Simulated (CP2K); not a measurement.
# PBE0/x2c-SVPall (dipole form VELOCITY, ngrids 4) run of BSiH3O2 (SMILES OB1O[SiH2]1)

Aim: the energy difference between two shapes of BSiH3O2 at PBE0/x2c-SVPall (dipole form VELOCITY, ngrids 4), from 2 runs. 

The calculation is run with CP2K 2026.2.

### Step 1. The molecule

The species is BSiH3O2 (7 atoms), meant as a singlet with charge 0. SMILES: `OB1O[SiH2]1`. The shape is that of a GFN2-xTB optimisation. This is one conformer, not always the lowest.

Bond lengths: O1–B2 1.329 Å, B2–O3 1.334 Å, B2–Si4 1.890 Å, O3–Si4 1.788 Å, O1–H5 0.955 Å, Si4–H6 1.458 Å, Si4–H7 1.459 Å. Some angles: O1–B2–O3 133.7°, O1–B2–Si4 161.6°, O3–B2–Si4 64.7°, B2–O3–Si4 72.9°, B2–Si4–O3 42.4°, B2–O1–H5 119.3°, B2–Si4–H6 121.6°, B2–Si4–H7 121.7°, O3–Si4–H6 103.9°, O3–Si4–H7 104.1°.

### Step 2. The vertical excitations at PBE0/x2c-SVPall (dipole form VELOCITY, ngrids 4)

The input, job.inp:

```
&GLOBAL
  PROJECT_NAME job
  RUN_TYPE ENERGY
  PRINT_LEVEL MEDIUM
&END GLOBAL

&FORCE_EVAL
  METHOD QS
  &DFT
    BASIS_SET_FILE_NAME ./x2c_svpall.basis
    POTENTIAL_FILE_NAME POTENTIAL
    CHARGE 0
    MULTIPLICITY 1
    &QS
      METHOD GAPW
      EPS_DEFAULT 1.0E-10
    &END QS
    &MGRID
      CUTOFF 250
      REL_CUTOFF 60
      NGRIDS 4
    &END MGRID
    &POISSON
      PERIODIC NONE
      POISSON_SOLVER WAVELET
    &END POISSON
    &SCF
      SCF_GUESS ATOMIC
      EPS_SCF 1.0E-06
      MAX_SCF 150
      &DIAGONALIZATION
        ALGORITHM STANDARD
      &END DIAGONALIZATION
      &MIXING
        METHOD DIRECT_P_MIXING
        ALPHA 0.4
      &END MIXING
    &END SCF
    &XC
      &XC_FUNCTIONAL
        &PBE
          SCALE_X 0.75
          SCALE_C 1.0
        &END PBE
      &END XC_FUNCTIONAL
      &HF
        FRACTION 0.25
        &SCREENING
          EPS_SCHWARZ 1.0E-09
          SCREEN_ON_INITIAL_P F
        &END SCREENING
        &INTERACTION_POTENTIAL
          POTENTIAL_TYPE COULOMB
        &END INTERACTION_POTENTIAL
        &MEMORY
          MAX_MEMORY 1050
        &END MEMORY
      &END HF
    &END XC
    &PRINT
      &MOMENTS
        PERIODIC F
        REFERENCE COM
        MAX_MOMENT 1
      &END MOMENTS
      &MO ON
        ENERGIES T
        OCCUPATION_NUMBERS T
        NDIGITS 6
        &EACH
          QS_SCF 0
        &END EACH
        ADD_LAST NUMERIC
      &END MO
      &HIRSHFELD OFF
      &END HIRSHFELD
    &END PRINT
  &END DFT
  &SUBSYS
    &CELL
      ABC [angstrom] 11.3 11.3 11.3
      PERIODIC NONE
    &END CELL
    &COORD
      O     -1.636090    -0.749640    -0.939730
      B     -0.559730    -0.384250    -0.251540
      O      0.185040    -0.980690     0.680870
      Si     0.894610     0.634930     0.393970
      H     -2.011840    -0.144510    -1.576060
      H      0.861180     1.269920     1.705620
      H      2.266840     0.354240    -0.013110
    &END COORD
    &TOPOLOGY
      &CENTER_COORDINATES
      &END CENTER_COORDINATES
    &END TOPOLOGY
    &KIND O
      BASIS_SET x2c-SVPall
      POTENTIAL ALL
    &END KIND
    &KIND B
      BASIS_SET x2c-SVPall
      POTENTIAL ALL
    &END KIND
    &KIND Si
      BASIS_SET x2c-SVPall
      POTENTIAL ALL
    &END KIND
    &KIND H
      BASIS_SET x2c-SVPall
      POTENTIAL ALL
    &END KIND
  &END SUBSYS
  &PROPERTIES
    &TDDFPT
      NSTATES 4
      MAX_ITER 50
      CONVERGENCE [eV] 1.0E-04
      &DIPOLE_MOMENTS
        DIPOLE_FORM VELOCITY
      &END DIPOLE_MOMENTS
    &END TDDFPT
  &END PROPERTIES
&END FORCE_EVAL
```

Started as:

```
OMP_NUM_THREADS=1 cp2k.psmp -i job.inp > job.out 2>&1
```

The log of the run, cut to the lines that bear on the results:

```text
CP2K| version string:                                       CP2K version 2026.2
[...]
 GLOBAL| Method name                                                        CP2K
[...]
 GLOBAL| Run type                                                         ENERGY
[...]
 DFT| Spin restricted Kohn-Sham (RKS) calculation                            RKS
 DFT| Multiplicity                                                             1
[...]
 DFT| Charge                                                                   0
[...]
 FUNCTIONAL| PBE:
 QS| Method:                                                                GAPW
[...]
 QS| Density cutoff [a.u.]:                                                125.0
[...]
 QS| Relative density cutoff [a.u.]:                                        30.0
[...]
                             - Atoms:                                          7
[...]
                             - Spherical basis functions:                     75
[...]
 Number of electrons:                                                         38
[...]
     1 P_Mix/Diag. 0.40E+00    5.5     0.46706390      -466.7370039373 -4.67E+02
[...]
    13 DIIS/Diag.  0.67E-06    1.0     0.00000037      -466.0601130830 -8.01E-12
  *** SCF run converged in    13 steps ***
[...]
  Overlap energy of the core charge distribution:               0.00001546637624
  Self energy of the core charge distribution:               -291.96440738587972
  Core Hamiltonian energy:                                   -179.34644311616171
  Hartree energy:                                              76.70619188578398
  Exchange-correlation energy:                                -10.39932488227986
  Hartree-Fock Exchange energy:                               -10.47091377133035
[...]
                     Mulliken Population Analysis
 #  Atom  Element  Kind  Atomic population                           Net charge
       1     O        1          8.099291                             -0.099291
       2     B        2          4.928421                              0.071579
       3     O        1          8.265456                             -0.265456
       4     Si       3         13.792896                              0.207104
       5     H        4          0.796579                              0.203421
       6     H        4          1.058538                             -0.058538
       7     H        4          1.058818                             -0.058818
 # Total charge                             38.000000                 -0.000000
[...]
  Dipole moment [Debye]
    X= -0.5986171E+00 Y=  0.2381944E+01 Z= -0.1775862E+01  Total=      3.0307892
[...]
 TDDFPT|                               1        75        19        56        75
[...]
 TDDFPT|      1       5.55044  -6.1691E-02 -7.3990E-02 -1.1075E-02   3.07328E-02
 TDDFPT|      2       6.05293   1.2619E-02 -6.8672E-03 -1.4128E-02   1.21679E-03
 TDDFPT|      3       6.57203   5.4407E-04 -3.7712E-05 -3.0016E-05   8.23515E-07
 TDDFPT|      4       7.42561  -6.3273E-02 -7.5356E-03 -4.7973E-02   1.55419E-02
[...]
 ENERGY| Total FORCE_EVAL ( QS ) energy [hartree]           -466.060113083038289
[...]
```

Run time: 43 s. Hardware: 1 thread of Arm Neoverse V1, shared host; peak memory 0.86 GiB.

The roots found:

```tsv
excited state	energy (eV)	strength
1	5.550	0.0307
2	6.053	0.0012
3	6.572	0.0000
4	7.426	0.0155
```

### Step 3. The distorted shape at the same level

The input, gas.inp:

```
&GLOBAL
 PROJECT_NAME gas
 RUN_TYPE ENERGY
 PRINT_LEVEL MEDIUM
&END GLOBAL

&FORCE_EVAL
 METHOD QUICKSTEP
 &DFT
  BASIS_SET_FILE_NAME ./x2c_svpall.basis
  POTENTIAL_FILE_NAME POTENTIAL
  CHARGE 0
  MULTIPLICITY 1
  &QS
   METHOD GAPW
   EPS_DEFAULT 1.0E-10
  &END QS
  ! real-space grids
  &MGRID
   CUTOFF 250
   REL_CUTOFF 60
   NGRIDS 4
  &END MGRID
  &POISSON
   PERIODIC NONE
   POISSON_SOLVER WAVELET
  &END POISSON
  ! self-consistent field
  &SCF
   SCF_GUESS ATOMIC
   EPS_SCF 1.0E-06
   MAX_SCF 150
   &DIAGONALIZATION
    ALGORITHM STANDARD
   &END DIAGONALIZATION
   &MIXING
    METHOD DIRECT_P_MIXING
    ALPHA 0.4
   &END MIXING
  &END SCF
  &XC
   &XC_FUNCTIONAL
    &PBE
     SCALE_X 0.75
     SCALE_C 1.0
    &END PBE
   &END XC_FUNCTIONAL
   ! exact exchange
   &HF
    FRACTION 0.25
    &SCREENING
     EPS_SCHWARZ 1.0E-09
     SCREEN_ON_INITIAL_P F
    &END SCREENING
    &INTERACTION_POTENTIAL
     POTENTIAL_TYPE COULOMB
    &END INTERACTION_POTENTIAL
    &MEMORY
     MAX_MEMORY 1050
    &END MEMORY
   &END HF
  &END XC
  ! extra output
  &PRINT
   &MOMENTS
    PERIODIC F
    REFERENCE COM
    MAX_MOMENT 1
   &END MOMENTS
   &MO ON
    ENERGIES T
    OCCUPATION_NUMBERS T
    NDIGITS 6
    &EACH
     QS_SCF 0
    &END EACH
    ADD_LAST NUMERIC
   &END MO
   &HIRSHFELD OFF
   &END HIRSHFELD
  &END PRINT
 &END DFT
 &SUBSYS
  &CELL
   ABC [angstrom] 11.4 11.4 11.4
   PERIODIC NONE
  &END CELL
  &COORD
   O     -1.786808    -0.690308    -0.821662
   B     -0.560430    -0.372320    -0.287238
   O      0.165287    -1.140179     0.530326
   Si     0.962216     0.822027     0.335791
   H     -2.126430    -0.069625    -1.537566
   H      0.833236     1.188767     1.684029
   H      2.247076     0.281130    -0.193613
  &END COORD
  &TOPOLOGY
   &CENTER_COORDINATES
   &END CENTER_COORDINATES
  &END TOPOLOGY
  &KIND O
   BASIS_SET x2c-SVPall
   POTENTIAL ALL
  &END KIND
  &KIND B
   BASIS_SET x2c-SVPall
   POTENTIAL ALL
  &END KIND
  &KIND Si
   BASIS_SET x2c-SVPall
   POTENTIAL ALL
  &END KIND
  &KIND H
   BASIS_SET x2c-SVPall
   POTENTIAL ALL
  &END KIND
 &END SUBSYS
 &PROPERTIES
  ! excited states
  &TDDFPT
   NSTATES 4
   MAX_ITER 50
   CONVERGENCE [eV] 1.0E-04
   &DIPOLE_MOMENTS
    DIPOLE_FORM VELOCITY
   &END DIPOLE_MOMENTS
  &END TDDFPT
 &END PROPERTIES
&END FORCE_EVAL
```

Started as:

```
OMP_NUM_THREADS=1 cp2k.psmp -i gas.inp > gas.out 2>&1
```

The log of the run, cut to the lines that bear on the results:

```text
CP2K| version string:                                       CP2K version 2026.2
[...]
 GLOBAL| Method name                                                        CP2K
[...]
 GLOBAL| Run type                                                         ENERGY
[...]
 DFT| Spin restricted Kohn-Sham (RKS) calculation                            RKS
 DFT| Multiplicity                                                             1
[...]
 DFT| Charge                                                                   0
[...]
 FUNCTIONAL| PBE:
 QS| Method:                                                                GAPW
[...]
 QS| Density cutoff [a.u.]:                                                125.0
[...]
 QS| Relative density cutoff [a.u.]:                                        30.0
[...]
                             - Atoms:                                          7
[...]
                             - Spherical basis functions:                     75
[...]
 Number of electrons:                                                         38
[...]
     1 P_Mix/Diag. 0.40E+00    5.9     0.43482918      -466.4295779050 -4.66E+02
[...]
    15 DIIS/Diag.  0.58E-06    1.3     0.00000045      -466.0271424327 -4.72E-12
  *** SCF run converged in    15 steps ***
[...]
  Overlap energy of the core charge distribution:               0.00001020742411
  Self energy of the core charge distribution:               -291.96440738587972
  Core Hamiltonian energy:                                   -179.74766083753030
  Hartree energy:                                              77.04431360663838
  Exchange-correlation energy:                                -10.31101800640449
  Hartree-Fock Exchange energy:                               -10.43251080684751
[...]
  Dipole moment [Debye]
    X=  0.2419380E+00 Y=  0.3593098E+01 Z= -0.1584570E+01  Total=      3.9344317
[...]
 TDDFPT|                               1        75        19        56        75
[...]
 TDDFPT|      1       4.50413  -2.5096E-02 -1.2286E-02 -4.0802E-03   3.21155E-03
 TDDFPT|      2       4.82096  -7.8011E-03  1.2811E-02  1.6174E-02   1.83096E-03
 TDDFPT|      3       6.08887  -2.8399E-02  4.7173E-03  2.0824E-02   3.76119E-03
 TDDFPT|      4       6.29064  -4.7905E-02 -2.5535E-02 -3.8907E-02   1.28635E-02
[...]
 ENERGY| Total FORCE_EVAL ( QS ) energy [hartree]           -466.027142432722485
[...]
```

Wall time 58 s (1 thread of Arm Neoverse V1, shared host); peak memory 1.1 GiB.

The roots found:

```tsv
excited state	energy (eV)	strength
1	4.504	0.0032
2	4.821	0.0018
3	6.089	0.0038
4	6.291	0.0129
```

### Step 4. Outcome

At PBE0/x2c-SVPall (dipole form VELOCITY, ngrids 4):

```
                                 quantity          value
                first shape: total energy  -466.06011 Eh
               first shape: dipole moment         3.03 D
                 first shape: HOMO energy       -7.11 eV
    first shape: lowest excitation energy        5.55 eV
            distorted shape: total energy  -466.02714 Eh
           distorted shape: dipole moment         3.93 D
             distorted shape: HOMO energy       -7.22 eV
distorted shape: lowest excitation energy        4.50 eV
   energy change with the atoms displaced       0.897 eV
```

What this shows: With the atoms displaced the energy rises by 0.90 eV (20.7 kcal/mol). The first shape isn't relaxed at this level, so the change isn't measured from a minimum. The brightest of the 4 transitions from the ground state lies at 5.55 eV (223 nm, f = 0.031). Roots above 7.1 eV lie over the negative of the HOMO energy, where those of Rydberg kind are poorly described; valence roots are less touched. The basis (first shape) was made for a relativistic Hamiltonian, but the run is non-relativistic. The basis (distorted shape) was made for a relativistic Hamiltonian, but the run is non-relativistic.
